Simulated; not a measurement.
# HgMo: one candidate structure, part 2 of 3

Where does HgMo go from the start given, CoSn type (P6/mmm, No. 191)?

DFT PBE, scalar-relativistic, plane waves, PAW.

### 3 Rough relaxation on the coarse mesh

File input.yaml:

```yaml
crystal:
  lattice:
    - [5.4633780703, 0.0, 0.0]
    - [-2.7316890351, 4.7314241994, 0.0]
    - [0.0, 0.0, 4.4079527613]
  atoms:
    - { symbol: Hg, position: [0.5, 0.0, 0.0] }
    - { symbol: Hg, position: [0.5, 0.5, 0.0] }
    - { symbol: Hg, position: [0.0, 0.5, 0.0] }
    - { symbol: Mo, position: [0.0, 0.0, 0.0] }
    - { symbol: Mo, position: [0.3333333333, 0.6666666667, 0.5] }
    - { symbol: Mo, position: [0.6666666667, 0.3333333333, 0.5] }
basis:
  ecutwfc: 420
kpoints:
  mp_grid: { grid: [6, 6, 4] }
hamiltonian:
  xc: pbe
scf:
  occupations: { method: gaussian, width: 0.1 }
  lower_state_search: "off"
output:
  forces: true
  stress: true
  eigenvalues: true
relax:
  adjacent_minimum: "off"
  f_tol: 0.04
  max_steps: 70
  cell: { stress_tol: 0.4 }
```

Started as:

```
$ dft run input.yaml --threads 1 --pin off --max-ram 2560MiB --backend cpu --events-out ev --progress --plain --runs-dir out
```

The log of the run:

```text
Warning: RAYON_NUM_THREADS=1 ignored (pool sized by the plan → 1); use --threads N
Engine: dft, x86_64-unknown-linux-gnu
Pseudopotentials: kind: paw
Pseudopotential: Hg, paw, valence charge 20, recommended cutoff 420 eV (normal), Hg.paw
Pseudopotential: Mo, paw, valence charge 14, recommended cutoff 420 eV (normal), Mo.paw
Functional definition: PBE
  parameter kappa = 0.804
  parameter beta = 0.06672455060314922
  exchange = pbe_x(kappa = kappa, mu = beta*pi^2/3)
  correlation = pbe_c(beta = beta)
Crystal: 6 atoms, lattice volume = 113.944 Å³
Basis set: ecut = 420 eV, 2265 PW (Γ), exchange–correlation on 80×80×60 points (8 copies of the dense FFT grid, shifted against one another)
Bands: 62, of which v1, the nominal top of the filled ones, is band 51 counted from 1 (50 counted from 0)
Symmetry: 24 space group operations
Space group: P6/mmm (ITA 191), of the structure as read, at distance tolerance 4.8e-5 Å
k-points: 21 of 144
Non-local potential: Hg, projectors of the file, l = 0: 3, l = 1: 2, l = 2: 2, l = 3: 1
Non-local potential: Mo, projectors of the file, l = 0: 3, l = 1: 2, l = 2: 2, l = 3: 1
PAW form: soft (Blöchl's): semilocal exchange-correlation on the pseudo side does not see the compensation charge
PAW one-centre angular grid: Hg, 590 points (default); XC on 64 Gauss nodes
PAW one-centre angular grid: Mo, 590 points (default); XC on 64 Gauss nodes
Initial density: superposition of atomic densities (neutral atoms: chi_scale 0, normalization atom), corrected by the library's trained network
Initial wavefunctions: pseudopotential atomic-orbital guess
Functional: x = pbe(κ = 0.804, μ = 0.2195149727645171), c = pbe(β = 0.06672455060314922)
SCF iter   1: F=—  HF=-56298.456330 eV  |F-HF|=—  |Δ(HF+E_count)|=         —  Δρ=9.34e-3  dr2=1.52e-1  ethr=1.77e-3  ⟨swp⟩=5.9  Hψ=4383  notcnv=0  defer=1
preconditioner: auto → Kerker (q_TF=auto, 2.678 Å⁻¹)  [metal: Δε(μ)=0.048 eV  Ē_g=8.095 eV  σ=0.100 eV  W_gap=0.27  n_scr=32 (ndim 8)  ℏωp=25.6 eV  f_vac=0.002  D(μ)=7.07/eV (n_scr^D=70)]
SCF iter   2: F=—  HF=-56298.436725 eV  |F-HF|=—  |Δ(HF+E_count)|=   1.96e-2  Δρ=4.84e-3  dr2=4.17e-2  ethr=1.49e-4  ⟨swp⟩=1.2  Hψ=1523  notcnv=0  defer=2
SCF iter   3: F=—  HF=-56298.429358 eV  |F-HF|=—  |Δ(HF+E_count)|=   7.37e-3  Δρ=9.82e-4  dr2=1.69e-3  ethr=4.08e-5  ⟨swp⟩=2.0  Hψ=1608  notcnv=0  defer=2
SCF iter   4: F=—  HF=-56298.429150 eV  |F-HF|=—  |Δ(HF+E_count)|=   2.08e-4  Δρ=3.17e-4  dr2=2.37e-4  ethr=1.66e-6  ⟨swp⟩=2.0  Hψ=1808  notcnv=0  defer=2
SCF iter   5: F=—  HF=-56298.429135 eV  |F-HF|=—  |Δ(HF+E_count)|=   1.54e-5  Δρ=1.23e-4  dr2=3.87e-5  ethr=2.33e-7  ⟨swp⟩=2.0  Hψ=1675  notcnv=0  defer=2
SCF iter   6: F=—  HF=-56298.429173 eV  |F-HF|=—  |Δ(HF+E_count)|=   3.82e-5  Δρ=4.29e-5  dr2=4.90e-6  ethr=3.80e-8  ⟨swp⟩=2.0  Hψ=1448  notcnv=0  defer=2
SCF iter   7: F=—  HF=-56298.429172 eV  |F-HF|=—  |Δ(HF+E_count)|=   8.06e-7  Δρ=1.42e-5  dr2=4.20e-7  ethr=4.80e-9  ⟨swp⟩=2.0  Hψ=1486  notcnv=0  defer=2
SCF iter   8: F=-56298.429172 eV  HF=-56298.429172 eV  |F-HF|=1.22e-8  |Δ(HF+E_count)|=   1.14e-7  Δρ=4.51e-6  dr2=2.95e-8  ethr=9.80e-11  ⟨swp⟩=9.5  Hψ=4723  notcnv=0
SCF 1 converged in 8 iterations: F = -56298.429172 eV  dr2 = 2.95e-8
relax step   1: F+E_penalty+E_count = -56298.42917180 eV  Δ(F+E_penalty+E_count) = +0.000e0 eV  max|allowed force component| = 1.214e-17 eV/Å  Δτ_max = 0.0000 Å  P = +20.564 GPa  Ω = 113.944 Å³  (8 SCF iters, dr2 threshold 1.00e-7 eV, accepted)
Crystal: 6 atoms, lattice volume = 130.386 Å³
Basis set: ecut = 420 eV, 2607 PW (Γ), exchange–correlation on 80×80×60 points (8 copies of the dense FFT grid, shifted against one another)
Initial density: handed on by an earlier stage of this run
Initial wavefunctions: those handed on with the density
iter 1 solved again at ethr=4.14e-4 eV; its pass at ethr=3.10e-3 eV (dr2=4.22e-1 eV) is discarded
SCF iter   1: F=—  HF=-56299.302538 eV  |F-HF|=—  |Δ(HF+E_count)|=         —  Δρ=1.18e-2  dr2=4.23e-1  ethr=4.14e-4  ⟨swp⟩=1.0  Hψ=6027  notcnv=0
preconditioner: auto → Kerker (q_TF=auto, 2.619 Å⁻¹)  [metal: Δε(μ)=0.011 eV  Ē_g=7.268 eV  σ=0.100 eV  W_gap=0.06  n_scr=44 (ndim 8)  ℏωp=23.9 eV  f_vac=0.006  D(μ)=8.65/eV (n_scr^D=82)]
SCF iter   2: F=—  HF=-56299.264619 eV  |F-HF|=—  |Δ(HF+E_count)|=   3.79e-2  Δρ=5.86e-3  dr2=1.07e-1  ethr=4.14e-4  ⟨swp⟩=1.0  Hψ=1302  notcnv=0
SCF iter   3: F=—  HF=-56299.250471 eV  |F-HF|=—  |Δ(HF+E_count)|=   1.41e-2  Δρ=1.67e-3  dr2=7.62e-3  ethr=1.05e-4  ⟨swp⟩=2.0  Hψ=1566  notcnv=0
SCF iter   4: F=—  HF=-56299.249076 eV  |F-HF|=—  |Δ(HF+E_count)|=   1.39e-3  Δρ=4.76e-4  dr2=8.29e-4  ethr=7.47e-6  ⟨swp⟩=1.8  Hψ=1617  notcnv=0  defer=1
SCF iter   5: F=—  HF=-56299.248950 eV  |F-HF|=—  |Δ(HF+E_count)|=   1.27e-4  Δρ=2.24e-4  dr2=1.65e-4  ethr=8.13e-7  ⟨swp⟩=2.0  Hψ=1372  notcnv=0  defer=1
SCF iter   6: F=—  HF=-56299.248961 eV  |F-HF|=—  |Δ(HF+E_count)|=   1.18e-5  Δρ=7.72e-5  dr2=1.57e-5  ethr=1.62e-7  ⟨swp⟩=2.0  Hψ=1486  notcnv=0  defer=1
SCF iter   7: F=—  HF=-56299.248961 eV  |F-HF|=—  |Δ(HF+E_count)|=   8.13e-7  Δρ=2.75e-5  dr2=1.29e-6  ethr=1.54e-8  ⟨swp⟩=2.0  Hψ=1514  notcnv=0  defer=1
SCF iter   8: F=-56299.248961 eV  HF=-56299.248961 eV  |F-HF|=3.38e-8  |Δ(HF+E_count)|=   1.11e-7  Δρ=9.46e-6  dr2=1.45e-7  ethr=5.88e-10  ⟨swp⟩=8.1  Hψ=4633  notcnv=0
SCF 2 converged in 8 iterations: F = -56299.248961 eV  dr2 = 1.45e-7
relax step   2: F+E_penalty+E_count = -56299.24896058 eV  Δ(F+E_penalty+E_count) = -8.198e-1 eV  max|allowed force component| = 1.648e-17 eV/Å  Δτ_max = 0.0000 Å  P = -1.673 GPa  Ω = 130.386 Å³  energy of the carried Pulay correction = -5.551e-3 eV  (8 SCF iters, dr2 threshold 6.00e-7 eV, accepted)
Crystal: 6 atoms, lattice volume = 128.991 Å³
Basis set: ecut = 420 eV, 2547 PW (Γ), exchange–correlation on 80×80×60 points (8 copies of the dense FFT grid, shifted against one another)
iter 1 solved again at ethr=3.71e-6 eV; its pass at ethr=3.10e-3 eV (dr2=3.78e-3 eV) is discarded
SCF iter   1: F=—  HF=-56299.260855 eV  |F-HF|=—  |Δ(HF+E_count)|=         —  Δρ=1.10e-3  dr2=3.65e-3  ethr=3.71e-6  ⟨swp⟩=1.4  Hψ=5179  notcnv=0
preconditioner: auto → LDOS  [metal: Δε(μ)=0.022 eV  Ē_g=7.190 eV  σ=0.100 eV  W_gap=0.12  n_scr=44 (ndim 8)  ℏωp=24.0 eV  f_vac=0.010  D(μ)=8.44/eV (n_scr^D=82)  β→1.0]
SCF iter   2: F=—  HF=-56299.260528 eV  |F-HF|=—  |Δ(HF+E_count)|=   3.27e-4  Δρ=6.83e-4  dr2=5.51e-4  ethr=3.58e-6  ⟨swp⟩=2.0  Hψ=1815  notcnv=0
SCF iter   3: F=—  HF=-56299.260460 eV  |F-HF|=—  |Δ(HF+E_count)|=   6.75e-5  Δρ=2.62e-4  dr2=1.48e-4  ethr=5.40e-7  ⟨swp⟩=2.0  Hψ=2096  notcnv=0
SCF iter   4: F=—  HF=-56299.260445 eV  |F-HF|=—  |Δ(HF+E_count)|=   1.53e-5  Δρ=6.04e-5  dr2=5.80e-6  ethr=1.45e-7  ⟨swp⟩=1.0  Hψ=1303  notcnv=0
SCF iter   5: F=-56299.260444 eV  HF=-56299.260444 eV  |F-HF|=1.52e-7  |Δ(HF+E_count)|=   1.22e-6  Δρ=1.39e-5  dr2=3.22e-7  ethr=5.88e-10  ⟨swp⟩=3.3  Hψ=5166  notcnv=0
SCF 3 converged in 5 iterations: F = -56299.260444 eV  dr2 = 3.22e-7
relax step   3: F+E_penalty+E_count = -56299.26044358 eV  Δ(F+E_penalty+E_count) = -1.148e-2 eV  max|allowed force component| = 9.252e-18 eV/Å  Δτ_max = 0.0000 Å  P = -0.381 GPa  Ω = 128.991 Å³  energy of the carried Pulay correction = -5.109e-3 eV  (5 SCF iters, dr2 threshold 6.00e-7 eV, accepted)
Crystal: 6 atoms, lattice volume = 128.614 Å³
iter 1 solved again at ethr=2.40e-6 eV; its pass at ethr=3.10e-3 eV (dr2=2.45e-3 eV) is discarded
SCF iter   1: F=—  HF=-56299.261556 eV  |F-HF|=—  |Δ(HF+E_count)|=         —  Δρ=7.86e-4  dr2=2.49e-3  ethr=2.40e-6  ⟨swp⟩=3.0  Hψ=4887  notcnv=0
preconditioner: auto → LDOS  [metal: Δε(μ)=0.019 eV  Ē_g=7.215 eV  σ=0.100 eV  W_gap=0.11  n_scr=44 (ndim 8)  ℏωp=24.1 eV  f_vac=0.010  D(μ)=8.45/eV (n_scr^D=82)  β→1.0]
SCF iter   2: F=—  HF=-56299.261453 eV  |F-HF|=—  |Δ(HF+E_count)|=   1.03e-4  Δρ=3.84e-4  dr2=1.58e-4  ethr=2.40e-6  ⟨swp⟩=1.0  Hψ=1303  notcnv=0
SCF iter   3: F=—  HF=-56299.261476 eV  |F-HF|=—  |Δ(HF+E_count)|=   2.34e-5  Δρ=2.10e-4  dr2=1.14e-4  ethr=1.55e-7  ⟨swp⟩=2.0  Hψ=2113  notcnv=0
SCF iter   4: F=—  HF=-56299.261467 eV  |F-HF|=—  |Δ(HF+E_count)|=   8.78e-6  Δρ=8.04e-5  dr2=1.68e-5  ethr=1.11e-7  ⟨swp⟩=1.0  Hψ=1302  notcnv=0
SCF iter   5: F=—  HF=-56299.261466 eV  |F-HF|=—  |Δ(HF+E_count)|=   1.75e-6  Δρ=1.93e-5  dr2=1.04e-6  ethr=1.65e-8  ⟨swp⟩=1.0  Hψ=1302  notcnv=0
SCF iter   6: F=-56299.261466 eV  HF=-56299.261466 eV  |F-HF|=8.95e-10  |Δ(HF+E_count)|=   4.53e-8  Δρ=1.83e-6  dr2=4.00e-9  ethr=5.88e-10  ⟨swp⟩=4.3  Hψ=4096  notcnv=0
SCF 4 converged in 6 iterations: F = -56299.261466 eV  dr2 = 4.00e-9
relax step   4: F+E_penalty+E_count = -56299.26146563 eV  Δ(F+E_penalty+E_count) = -1.022e-3 eV  max|allowed force component| = 4.626e-18 eV/Å  Δτ_max = 0.0000 Å  P = -0.011 GPa  Ω = 128.614 Å³  energy of the carried Pulay correction = -4.988e-3 eV  (6 SCF iters, dr2 threshold 6.00e-7 eV, accepted)
Basis set: ecut = 420 eV, 2547 PW (Γ), exchange–correlation on 80×80×64 points (8 copies of the dense FFT grid, shifted against one another)
Initial wavefunctions: pseudopotential atomic-orbital guess (no wavefunctions were taken with the density)
iter 1 solved again at ethr=8.97e-8 eV; its pass at ethr=3.10e-3 eV (dr2=9.15e-5 eV) is discarded
SCF iter   1: F=—  HF=-56299.264362 eV  |F-HF|=—  |Δ(HF+E_count)|=         —  Δρ=4.62e-4  dr2=1.52e-5  ethr=8.97e-8  ⟨swp⟩=3.9  Hψ=7917  notcnv=0
preconditioner: auto → LDOS  [metal: Δε(μ)=0.025 eV  Ē_g=7.217 eV  σ=0.100 eV  W_gap=0.14  n_scr=44 (ndim 8)  ℏωp=24.1 eV  f_vac=0.011  D(μ)=8.48/eV (n_scr^D=82)  β→1.0]
SCF iter   2: F=—  HF=-56299.265669 eV  |F-HF|=—  |Δ(HF+E_count)|=   1.31e-3  Δρ=4.43e-5  dr2=1.52e-6  ethr=1.49e-8  ⟨swp⟩=2.0  Hψ=2360  notcnv=0
SCF iter   3: F=—  HF=-56299.265674 eV  |F-HF|=—  |Δ(HF+E_count)|=   5.16e-6  Δρ=2.14e-5  dr2=4.85e-7  ethr=1.49e-9  ⟨swp⟩=2.0  Hψ=2366  notcnv=0
SCF iter   4: F=—  HF=-56299.265674 eV  |F-HF|=—  |Δ(HF+E_count)|=   3.18e-8  Δρ=5.17e-6  dr2=3.24e-8  ethr=4.75e-10  ⟨swp⟩=2.1  Hψ=1798  notcnv=0
SCF iter   5: F=-56299.265674 eV  HF=-56299.265674 eV  |F-HF|=5.97e-10  |Δ(HF+E_count)|=   4.37e-9  Δρ=1.24e-6  dr2=1.39e-9  ethr=3.76e-12  ⟨swp⟩=3.2  Hψ=4703  notcnv=0
SCF 5 converged in 5 iterations: F = -56299.265674 eV  dr2 = 1.39e-9
relax step   5: F+E_penalty+E_count = -56299.26567415 eV  Δ(F+E_penalty+E_count) = -4.209e-3 eV  max|allowed force component| = 5.301e-18 eV/Å  Δτ_max = 0.0000 Å  P = -0.013 GPa  Ω = 128.614 Å³  stress off target by 2.23e-2 GPa  SCF on the basis re-selected at this cell (its energy is not comparable with the rows above)  (5 SCF iters)
basis re-selected at this cell: Δ(F+E_penalty+E_count) = -4.209e-3 eV, ΔP = -0.002 GPa vs the last step (what re-selecting the basis moved, of the pressure what is left beyond the Pulay correction that the steps carried, after the strain that the cell walked since its last selection, with what the two solves' SCF thresholds leave and, on support functions, any second-order correction that the steps lacked; it is no measure of the basis error at this ecutwfc). The dense FFT grid was sized anew with the basis: this SCF ran on 40×40×32 points, the steps before it on 40×40×30, so part of this shift can come from that change (see relax.cell in the input reference). This SCF's stress stands 2.23e-2 GPa from its target on what of the cell is left free (relax.cell.stress_tol is 4.00e-1 GPa) and its largest allowed force component is 5.30e-18 eV/Å (relax.f_tol is 4.00e-2 eV/Å): within both
SCF converged after 5 iterations
Free energy (F): -56299.265674 eV
Harris-Foulkes:  -56299.265674 eV  (|F-HF|=5.97e-10)
Internal energy: -56299.223303 eV  (E = F + TS)
E sigma→0 (E₀):  -56299.244488 eV
Entropy (-TS):   -0.042372 eV (-7.062 meV/atom)
Fermi energy:    15.560666 eV
--- Per-component energies (eV) ---
  E_band       = -1542.755476
  E_kinetic    = 3125.791643
  E_local      = -12190.198857  (includes V_loc(G=0)·N_el)
  E_nonlocal   = 642.008235
  E_hartree    = 5047.505029
  E_xc         = -1207.813419
  E_vxc        = -1468.982544  (∫ρ·V_xc dr)
  E_paw        = -39431.840510  (= ΣΔE_a)
  E_vpaw       = -1746.388983  (= ΣTr[D̂ρ^β])
  E_aug_tail   = 0.002877  (compensation charges beyond the density's cutoff)
  E_ewald      = -12284.678301
  E_smearing   = -0.042372  (= −TS)
  E_closure    = -0.000000  (closes the sum)
  Σ components = -56299.265674   (vs F -56299.265674, Δ=0.00e0)
--- Forces (eV/Å), atoms counted from 1 ---
  atom   1  Hg     0.00000000     0.00000000     0.00000000
  atom   2  Hg     0.00000000     0.00000000     0.00000000
  atom   3  Hg     0.00000000     0.00000000     0.00000000
  atom   4  Mo    -0.00000000     0.00000000     0.00000000
  atom   5  Mo    -0.00000000     0.00000000    -0.00000000
  atom   6  Mo     0.00000000    -0.00000000     0.00000000
  max |Σ_I F_I| component: 2.89e-18 eV/Å
--- Stress (GPa, compression-positive) ---
       -0.022348       0.000000       0.000000
        0.000000      -0.022348       0.000000
        0.000000       0.000000       0.004526
  P = ⅓ Tr σ = -0.0134 GPa (-0.134 kbar)
--- Band table (eV; the first three rows and the last of 21) ---
  k-point 0: bands = ["-99.9115", "-99.9064", "-99.9064", "-48.4550", "-48.3748", "-48.3748", "-48.3307", "-48.3178", "-48.3178", "-48.3062", "-48.3062", "-48.2960", "-45.6415", "-45.6329", "-45.6227", "-19.7455", "-19.7269", "-19.7227", "-19.7147", "-19.7147", "-19.6824", "-19.6824", "-19.6027", "-19.6027", "5.2468", "6.6077", "6.6077", "6.8825", "7.0812", "7.5280", "7.5280", "7.6196", "8.2473", "8.2473", "8.6089", "8.6089", "8.7145", "8.7145", "8.8177", "9.9870", "12.0219", "13.4402", "13.4402", "13.8293", "13.8681", "13.8681", "13.9985", "13.9985", "15.5500", "15.5500", "15.6673", "15.6944", "15.7288", "15.7288", "16.5182", "16.5182", "17.3054", "17.3054", "18.3180", "18.3180", "18.4753", "20.0173"]
  k-point 1: bands = ["-99.9115", "-99.9064", "-99.9064", "-48.4545", "-48.3748", "-48.3748", "-48.3318", "-48.3179", "-48.3179", "-48.3062", "-48.3062", "-48.2960", "-45.6399", "-45.6330", "-45.6235", "-19.7478", "-19.7325", "-19.7195", "-19.7129", "-19.7129", "-19.6818", "-19.6818", "-19.6040", "-19.6040", "5.4388", "6.5954", "6.5954", "6.7920", "6.9036", "7.5883", "7.5883", "8.0061", "8.1663", "8.1663", "8.6160", "8.6160", "8.7244", "8.7244", "8.8088", "9.9872", "12.9476", "12.9861", "13.1250", "13.1250", "14.1179", "14.1179", "14.3422", "14.3422", "14.6278", "15.1966", "15.1966", "15.7836", "15.9807", "15.9807", "16.1108", "16.1108", "17.7997", "17.7997", "17.8360", "18.4247", "18.4247", "20.2019"]
  k-point 2: bands = ["-99.9115", "-99.9064", "-99.9064", "-48.4540", "-48.3748", "-48.3748", "-48.3328", "-48.3179", "-48.3179", "-48.3062", "-48.3062", "-48.2960", "-45.6383", "-45.6330", "-45.6242", "-19.7512", "-19.7370", "-19.7163", "-19.7110", "-19.7110", "-19.6812", "-19.6812", "-19.6053", "-19.6053", "5.6262", "6.5489", "6.5795", "6.5795", "6.9217", "7.6390", "7.6390", "8.0924", "8.0924", "8.6276", "8.6276", "8.6830", "8.7578", "8.7578", "8.8000", "9.9873", "11.5579", "12.9976", "12.9976", "14.1023", "14.1023", "14.2685", "14.2796", "14.4887", "14.4887", "14.8508", "14.8508", "15.9850", "16.2197", "16.2197", "16.4583", "16.4583", "16.6618", "17.8594", "17.8594", "18.7587", "18.7587", "20.2911"]
  k-point 20: bands = ["-99.9089", "-99.9089", "-99.9064", "-48.3999", "-48.3999", "-48.3441", "-48.3382", "-48.3254", "-48.3254", "-48.3179", "-48.3159", "-48.3159", "-45.6313", "-45.6312", "-45.6312", "-19.7432", "-19.7355", "-19.7355", "-19.7159", "-19.6850", "-19.6850", "-19.6583", "-19.6583", "-19.5943", "7.1167", "7.1167", "7.1542", "7.3166", "7.3166", "7.7852", "7.7852", "7.8627", "8.0465", "8.2440", "8.2440", "8.3387", "8.3387", "8.5390", "8.6268", "9.5816", "9.5816", "10.6444", "13.1075", "13.1075", "14.0581", "14.4492", "14.4492", "15.0649", "15.0649", "15.5752", "15.6322", "15.6322", "15.6431", "15.8632", "16.0434", "16.0434", "16.7831", "16.9177", "17.1540", "17.1540", "19.7922", "21.6274"]
--- Relaxed structure (4 steps of the walk, 4 accepted, 1 SCFs on fresh bases) ---
  F+E_penalty+E_count = -56299.26567415 eV   max|allowed force component| = 5.301e-18 eV/Å   (the final SCF, on the basis selected at the relaxed cell)
  cell:  # Å, volume = 128.6136 Å³
    - [5.666249176452852, -2.993937193389557e-11, -4.620585985572197e-29]
    - [-2.833124588200497, 4.907115730995793, 7.573117964628e-18]
    - [-4.596670431843594e-34, 7.055369554078463e-18, 4.625567380645511]
  atoms:
    - { symbol: Hg, position: [0.5, 7.181177262050027e-48, -1.5170890225051392e-36] }
    - { symbol: Hg, position: [0.5, 0.49999999999999994, 0.0] }
    - { symbol: Hg, position: [-2.7755575615628914e-17, 0.49999999999999994, 0.0] }
    - { symbol: Mo, position: [4.417735373303422e-35, 1.1405902263084587e-34, 3.0341780474854117e-37] }
    - { symbol: Mo, position: [0.3333333333333332, 0.6666666666666666, 0.49999999999999994] }
    - { symbol: Mo, position: [0.6666666666666666, 0.33333333333333326, 0.49999999999999994] }
```

Wall time 20 s (1 thread of Intel Xeon 6975P-C (Granite Rapids), shared host); peak memory 0.51 GiB.

Relaxation path:

| step | energy from step 1 (eV/cell) | largest force component (eV/Å) | pressure (GPa) | volume (Å³) |
| --- | --- | --- | --- | --- |
| 1 | 0.0000 | 0.0000 | 20.56 | 113.94 |
| 2 | -0.8198 | 0.0000 | -1.67 | 130.39 |
| 3 | -0.8313 | 0.0000 | -0.38 | 128.99 |
| 4 | -0.8323 | 0.0000 | -0.01 | 128.61 |
| 5 | -0.8365 | 0.0000 | -0.01 | 128.61 |

Step 1 is the start. Step 5 repeats the geometry before it on a plane-wave basis chosen anew for that cell, so its energy need not be comparable with the rows above.

|  | before | after | change |
| --- | --- | --- | --- |
| a (Å) | 5.463 | 5.666 | +3.7 % |
| b (Å) | 5.463 | 5.666 | +3.7 % |
| c (Å) | 4.408 | 4.626 | +4.9 % |
| volume (Å³/atom) | 18.99 | 21.44 | +12.9 % |
| shortest distance (Å) | 2.710 | 2.833 | +4.5 % |
| space group (0.01 Å) | P6/mmm | P6/mmm | same |

The run keeps the 24 symmetry operations of the start, so it could not have lowered the symmetry.

[end of part 2 of 3]
